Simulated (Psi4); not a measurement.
# SnH2Cl2 (SMILES [Cl][SnH2][Cl]) at CAM-B3LYP/def2-SVPD (core potential)

Aim: the energy change on altering one bond length of SnH2Cl2 at CAM-B3LYP/def2-SVPD (core potential), from 2 runs. 

The calculation is run with Psi4 1.11.

## (1) The structure to begin with

SnH2Cl2: 5 atoms, total charge 0, spin state singlet. As SMILES, `[Cl][SnH2][Cl]`. Geometry: relaxed at PBE0-D4/def2-TZVP.

Bond lengths: Cl1–Sn2 2.316 Å, Sn2–Cl3 2.316 Å, Sn2–H4 1.695 Å, Sn2–H5 1.695 Å. Angles: Cl1–Sn2–Cl3 106.5°, Cl1–Sn2–H4 107.8°, Cl1–Sn2–H5 107.8°, Cl3–Sn2–H4 107.8°, Cl3–Sn2–H5 107.8°, H4–Sn2–H5 118.6°.

## (2) The energy at CAM-B3LYP/def2-SVPD (core potential)

input.inp reads:

```
memory 2.2 GB

molecule mol {
  0 1
  Cl    -1.795300    -0.326200     1.206500
  Sn     0.192400    -0.102900     0.038600
  Cl    -0.250400     1.295500    -1.753900
  H      0.602200    -1.626300    -0.582100
  H      1.301000     0.686300     1.049400
  symmetry c1
  no_reorient
  no_com
}

set basis def2-SVPD
set reference rks
set puream true
set e_convergence 1e-09
set d_convergence 1e-08
set scf_type pk
set dft_radial_points 99
set dft_spherical_points 590

energy_value, wavefunction = energy("cam-b3lyp", return_wfn=True)
oeprop(wavefunction, "DIPOLE", "LOWDIN_CHARGES", "WIBERG_LOWDIN_INDICES")
```

Launch:

```bash
$ psi4 input.inp input.out -n 1
```

input.out:

```text
[...]
    !!!  WARNING: ECP capability is in beta. Please check occupations closely.  !!!
[...]
  Running in c1 symmetry.
[...]
  Nuclear repulsion =  237.041522240700004
[...]
  Multiplicity = 1
[...]
  Nalpha       = 29
  Nbeta        = 29
[...]
    Number of basis functions: 102
[...]
   @RKS iter   1: -1135.58829371818456   -1.14240e+00   4.40682e-03 DIIS/ADIIS
[...]
   @RKS iter  11: -1135.69827684025813   -9.09495e-13   3.76296e-09 DIIS
[...]
    Orbital Energies [Eh]
    ---------------------
    Doubly Occupied:
       1A   -101.584964     2A   -101.584947     3A     -9.537212
       4A     -9.537203     5A     -7.305204     6A     -7.305191
       7A     -7.298647     8A     -7.298637     9A     -7.298372
      10A     -7.298367    11A     -5.243249    12A     -3.588549
      13A     -3.586390    14A     -3.582012    15A     -1.172279
      16A     -1.168863    17A     -1.163951    18A     -1.161582
      19A     -1.161251    20A     -0.907110    21A     -0.887712
      22A     -0.618153    23A     -0.457967    24A     -0.450322
      25A     -0.449380    26A     -0.395534    27A     -0.395276
      28A     -0.387385    29A     -0.380231
[...]
  @RKS Final Energy: -1135.69827684025813
   => Energetics <=
    Nuclear Repulsion Energy =            237.0415222407000044
    One-Electron Energy =               -2120.1383519615369551
    Two-Electron Energy =                 804.2204549117038823
    DFT Exchange-Correlation Energy =     -56.8219020311251484
    Empirical Dispersion Energy =           0.0000000000000000
    VV10 Nonlocal Energy =                  0.0000000000000000
    Total Energy =                      -1135.6982768402581314
[...]
 Multipole Moments:
 ------------------------------------------------------------------------------------
     Multipole            Electronic (a.u.)      Nuclear  (a.u.)        Total (a.u.)
 ------------------------------------------------------------------------------------
 L = 1.  Multiply by 2.5417464519 to convert [e a0] to [Debye]
 Dipole X            :         55.0790869          -54.1234570            0.9556299
 Dipole Y            :        -25.5467604           25.0847915           -0.4619689
 Dipole Z            :         15.3431868          -15.0975889            0.2455978
 Magnitude           :                                                    1.0894779
[...]
```

Run time: 16 s. Hardware: 1 thread of AMD EPYC 7R43 (Zen 3), shared host; peak memory 1.2 GiB.

## (3) The distorted shape: energy and gradient at CAM-B3LYP/def2-SVPD (core potential)

cl2h2sn.json reads:

```json
{
  "schema_name": "qcschema_input",
  "schema_version": 1,
  "molecule": {
    "schema_name": "qcschema_molecule",
    "schema_version": 2,
    "symbols": ["Cl", "Sn", "Cl", "H", "H"],
    "geometry": [-3.14160165, -1.40918011, 3.29612078, 0.61460697, -0.98720427, 1.08910964, -0.47318742, 2.44814019, -3.31439065, 1.38901673, -3.86601304, -0.08384337, 2.70955735, 0.50416759, 2.9992448],
    "molecular_charge": 0,
    "molecular_multiplicity": 1,
    "fix_symmetry": "c1"
  },
  "driver": "gradient",
  "model": {
    "method": "cam-b3lyp",
    "basis": "def2-SVPD"
  },
  "keywords": {
    "reference": "rks",
    "puream": true,
    "e_convergence": 1e-09,
    "d_convergence": 1e-08,
    "scf_type": "pk",
    "dft_radial_points": 99,
    "dft_spherical_points": 590
  }
}
```

Launch:

```bash
$ psi4 --qcschema cl2h2sn.json -n 1 --memory 2200MB
```

stdout:

```text
[...]
    !!!  WARNING: ECP capability is in beta. Please check occupations closely.  !!!
[...]
  Running in c1 symmetry.
[...]
  Nuclear repulsion =  210.901318112137432
[...]
  Multiplicity = 1
[...]
  Nalpha       = 29
  Nbeta        = 29
[...]
    Number of basis functions: 102
[...]
   @RKS iter   1: -1135.56295045794423   -1.28269e+00   3.91486e-03 ADIIS/DIIS
[...]
   @RKS iter  12: -1135.64817130911661   -1.00044e-11   4.79094e-09 DIIS
[...]
    Orbital Energies [Eh]
    ---------------------
    Doubly Occupied:
       1A   -101.610099     2A   -101.546759     3A     -9.561939
       4A     -9.495043     5A     -7.330156     6A     -7.323490
       7A     -7.322814     8A     -7.263912     9A     -7.256509
      10A     -7.256437    11A     -5.272884    12A     -3.618236
      13A     -3.615539    14A     -3.610829    15A     -1.198206
      16A     -1.194303    17A     -1.192107    18A     -1.189112
      19A     -1.189075    20A     -0.920043    21A     -0.828744
      22A     -0.636442    23A     -0.472658    24A     -0.464061
      25A     -0.427182    26A     -0.407998    27A     -0.369445
      28A     -0.345094    29A     -0.344975
[...]
  @RKS Final Energy: -1135.64817130911661
   => Energetics <=
    Nuclear Repulsion Energy =            210.9013181121374316
    One-Electron Energy =               -2067.6931833930821085
    Two-Electron Energy =                 777.8846549615838057
    DFT Exchange-Correlation Energy =     -56.7409609897555711
    Empirical Dispersion Energy =           0.0000000000000000
    VV10 Nonlocal Energy =                  0.0000000000000000
    Total Energy =                      -1135.6481713091163783
[...]
 Multipole Moments:
 ------------------------------------------------------------------------------------
     Multipole            Electronic (a.u.)      Nuclear  (a.u.)        Total (a.u.)
 ------------------------------------------------------------------------------------
 L = 1.  Multiply by 2.5417464519 to convert [e a0] to [Debye]
 Dipole X            :         30.2413516          -29.1447304            1.0966212
 Dipole Y            :        -19.6537775           18.4068413           -1.2469362
 Dipole Z            :         14.9054718          -13.6076369            1.2978349
 Magnitude           :                                                    2.1075586
[...]
  -Total Gradient:
     Atom            X                  Y                   Z
    ------   -----------------  -----------------  -----------------
       1        0.005674959535    -0.000640896938    -0.001522647889
       2        0.003287137810    -0.025497567528     0.034787488056
       3       -0.010703681038     0.031817833831    -0.040515793964
       4        0.001103252341    -0.002066568701     0.004162257777
       5        0.000623329712    -0.003597563016     0.003073516567
[...]
```

The result, in JSON:

```text
{
 "driver": "gradient",
 "model": {
  "method": "cam-b3lyp",
  "basis": "def2-SVPD"
 },
 "success": true,
 "return_result": [0.005674959534579291, -0.0006408969384269995, -0.0015226478891027864, 0.003287137809573605, -0.025497567527522802, 0.034787488056469355, -0.010703681037923081, 0.031817833831494585, -0.040515793963720945, 0.0011032523412193504, -0.002066568701425492, 0.004162257776779345, 0.0006233297118051068, -0.0035975630161936556, 0.0030735165665437686],
 "properties": {
  "calcinfo_nbasis": 102,
  "calcinfo_nmo": 102,
  "calcinfo_nalpha": 29,
  "calcinfo_nbeta": 29,
  "calcinfo_natom": 5,
  "nuclear_repulsion_energy": 210.90131811213743,
  "return_energy": -1135.6481713091166,
  "return_gradient": [0.005674959534579291, -0.0006408969384269995, -0.0015226478891027864, 0.003287137809573605, -0.025497567527522802, 0.034787488056469355, -0.010703681037923081, 0.031817833831494585, -0.040515793963720945, 0.0011032523412193504, -0.002066568701425492, 0.004162257776779345, 0.0006233297118051068, -0.0035975630161936556, 0.0030735165665437686],
  "scf_one_electron_energy": -2067.693183393082,
  "scf_two_electron_energy": 777.8846549615838,
  "scf_xc_energy": -56.74096098975557,
  "scf_dipole_moment": [1.096621215487577, -1.2469362083631097, 1.2978348561017352],
  "scf_total_energy": -1135.6481713091166,
  "scf_total_gradient": [0.005674959534579291, -0.0006408969384269995, -0.0015226478891027864, 0.003287137809573605, -0.025497567527522802, 0.034787488056469355, -0.010703681037923081, 0.031817833831494585, -0.040515793963720945, 0.0011032523412193504, -0.002066568701425492, 0.004162257776779345, 0.0006233297118051068, -0.0035975630161936556, 0.0030735165665437686],
  "scf_iterations": 12
 }
}
```

Wall time 29 s (1 thread of AMD EPYC 7R43 (Zen 3), shared host); peak memory 1.2 GiB.

## (4) Results

At CAM-B3LYP/def2-SVPD (core potential):

| quantity | value |
| --- | --- |
| first shape: total energy | -1135.69828 Eh |
| first shape: dipole moment | 2.77 D |
| first shape: HOMO energy | -10.35 eV |
| first shape: LUMO energy | -0.62 eV |
| first shape: HOMO–LUMO gap | 9.73 eV |
| distorted shape: total energy | -1135.64817 Eh |
| distorted shape: dipole moment | 5.36 D |
| distorted shape: HOMO energy | -9.39 eV |
| distorted shape: LUMO energy | -2.88 eV |
| distorted shape: HOMO–LUMO gap | 6.51 eV |
| distorted shape: largest force on an atom | 2.706 eV/Å |
| energy change with the Sn2–Cl3 bond stretched from 2.316 to 3.011 Å | 1.363 eV |

With the Sn2–Cl3 bond stretched from 2.316 to 3.011 Å the energy rises by 1.36 eV (31 kcal/mol). The first shape isn't relaxed at this level, so the change isn't measured from a minimum.
